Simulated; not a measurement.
**RPA@revPBE0/3-21G (accuracy low) run of BBrFH3OSi (SMILES OB(F)[SiH2]Br)**

Aim: the energy difference between two shapes of BBrFH3OSi at RPA@revPBE0/3-21G (accuracy low), from 2 runs. 

The calculation is run with an electronic-structure code.

**1. Starting point**

BBrFH3OSi has 8 atoms, charge 0, and is taken as a singlet. SMILES: `OB(F)[SiH2]Br`. The shape is that of a PBE0-D4/def2-TZVP optimisation.

Bond lengths: O1–B2 1.342 Å, B2–F3 1.327 Å, B2–Si4 2.036 Å, Si4–Br5 2.245 Å, O1–H6 0.964 Å, Si4–H7 1.483 Å, Si4–H8 1.483 Å. Angles: O1–B2–F3 117.5°, O1–B2–Si4 122.3°, F3–B2–Si4 120.2°, B2–Si4–Br5 105.0°, B2–O1–H6 112.9°, B2–Si4–H7 113.7°, B2–Si4–H8 113.7°, Br5–Si4–H7 107.4°, Br5–Si4–H8 107.4°, H7–Si4–H8 109.1°.

**2. The energy at RPA@revPBE0/3-21G (accuracy low)**

job.yaml reads:

```yaml
crystal:
  periodic: [false, false, false]
  atoms:
    - symbol: O
      position_ang: [0.941700, 0.833400, 1.457300]
    - symbol: B
      position_ang: [0.780700, -0.286000, 0.734800]
    - symbol: F
      position_ang: [1.516600, -1.339300, 1.065700]
    - symbol: Si
      position_ang: [-0.532800, -0.401000, -0.816500]
    - symbol: Br
      position_ang: [-1.485000, 1.629100, -0.924300]
    - symbol: H
      position_ang: [0.375800, 1.555500, 1.160500]
    - symbol: H
      position_ang: [0.113200, -0.658700, -2.126800]
    - symbol: H
      position_ang: [-1.618200, -1.390200, -0.606500]
basis:
  gaussian:
    orbitals: 3-21G-spherical.json
hamiltonian:
  xc: {name: revPBE0}
  pseudopotentials: {relativity: none}
correlation:
  method: rpa
  electrons: all
accuracy: low
```

The basis set 3-21G is read from a file made from the Basis Set Exchange's data (not shown).

The run is started by

```sh
dft run job.yaml --threads 1 --pin off --max-ram 2610MiB --events-out events.jsonl --progress --plain --runs-dir runs
```

What it wrote:

```text
Warning: RAYON_NUM_THREADS=1 ignored (pool sized by the plan → 1); use --threads N
Functional definition: revPBE0
  name "revPBE0"
  parameter a = 0.25
  parameter kappa = 1.245
  parameter beta = 0.06672455060314922
  exchange = (1 - a)*pbe_x(kappa = kappa, mu = beta*pi^2/3) + a*exact_x
  correlation = pbe_c(beta = beta)
685 factors; integrals over basis functions are off by at most 4.2e-4 eV
mean field evaluation 1: about -82996.4563 eV, gradient 3.9e1 eV
mean field evaluation 2: about -82996.5300 eV, gradient 3.9e1 eV
mean field evaluation 4: about -82998.8530 eV, gradient 6.0e0 eV
mean field evaluation 8: about -82998.9249 eV, gradient 3.0e-1 eV
mean field evaluation 16: about -82998.9251 eV, gradient 1.4e-5 eV
mean field -82998.92512807 eV, -3050.1542397646 hartree, gradient 1.4e-6 eV, S^2 0.000000; 0 other end points of the search recorded, 0 dependent functions left out
reference -82918.64949056 eV, -3047.2041644987 hartree; 37, 37 occupied and 31, 31 virtual orbitals, 685 factors
Total energy: -82933.95354524 eV, -3047.7665781348 hartree
```

Wall time 3.9 s (1 thread of Arm Neoverse V2, shared host).

**3. The distorted shape, same level**

job.yaml reads:

```yaml
crystal:
  periodic: [false, false, false]
  atoms:
    - symbol: O
      position_ang: [0.943897, 0.847974, 1.459590]
    - symbol: B
      position_ang: [0.742994, -0.346405, 0.781986]
    - symbol: F
      position_ang: [1.393274, -1.242019, 1.014580]
    - symbol: Si
      position_ang: [-0.579407, -0.348724, -0.883286]
    - symbol: Br
      position_ang: [-1.374581, 1.616719, -0.867766]
    - symbol: H
      position_ang: [0.358259, 1.494779, 1.194198]
    - symbol: H
      position_ang: [0.106259, -0.725992, -2.080404]
    - symbol: H
      position_ang: [-1.489155, -1.399517, -0.686378]
basis:
  gaussian:
    orbitals: 3-21G-spherical.json
hamiltonian:
  xc: {name: revPBE0}
  pseudopotentials: {relativity: none}
correlation:
  method: rpa
  electrons: all
accuracy: low
```

The basis set 3-21G is read from a file made from the Basis Set Exchange's data (not shown).

The run is started by

```sh
dft run job.yaml --threads 1 --pin off --max-ram 2610MiB --events-out events.jsonl --progress --plain --runs-dir runs
```

What it wrote, shortened:

```text
Warning: RAYON_NUM_THREADS=1 ignored (pool sized by the plan → 1); use --threads N
[... 7 set-up lines as earlier in the session ...]
687 factors; integrals over basis functions are off by at most 3.8e-4 eV
mean field evaluation 1: about -82993.6936 eV, gradient 4.1e1 eV
mean field evaluation 2: about -82993.7820 eV, gradient 4.1e1 eV
mean field evaluation 4: about -82996.2553 eV, gradient 7.5e0 eV
mean field evaluation 8: about -82996.3586 eV, gradient 2.7e-1 eV
mean field evaluation 16: about -82996.3588 eV, gradient 2.0e-5 eV
mean field -82996.35884393 eV, -3050.0599305619 hartree, gradient 9.4e-7 eV, S^2 0.000000; 0 other end points of the search recorded, 0 dependent functions left out
reference -82916.21489743 eV, -3047.1146948516 hartree; 37, 37 occupied and 31, 31 virtual orbitals, 687 factors
Total energy: -82931.19101293 eV, -3047.6650569451 hartree
```

Run time: 3.6 s. Hardware: 1 thread of Arm Neoverse V2, shared host.

**4. Outcome**

At RPA@revPBE0/3-21G (accuracy low):

| quantity | value |
| --- | --- |
| first shape: total energy | -3047.76658 Eh |
| first shape: RPA correlation energy | -562.4 mEh |
| distorted shape: total energy | -3047.66506 Eh |
| distorted shape: RPA correlation energy | -550.4 mEh |
| energy change with the atoms displaced | 2.763 eV |

What this shows: With the atoms displaced the energy rises by 2.76 eV (64 kcal/mol). The first shape isn't relaxed at this level, so the change isn't measured from a minimum. The accuracy setting (first shape) is loose, so the last digits carry no meaning. The accuracy setting (distorted shape) is loose, so the last digits carry no meaning.
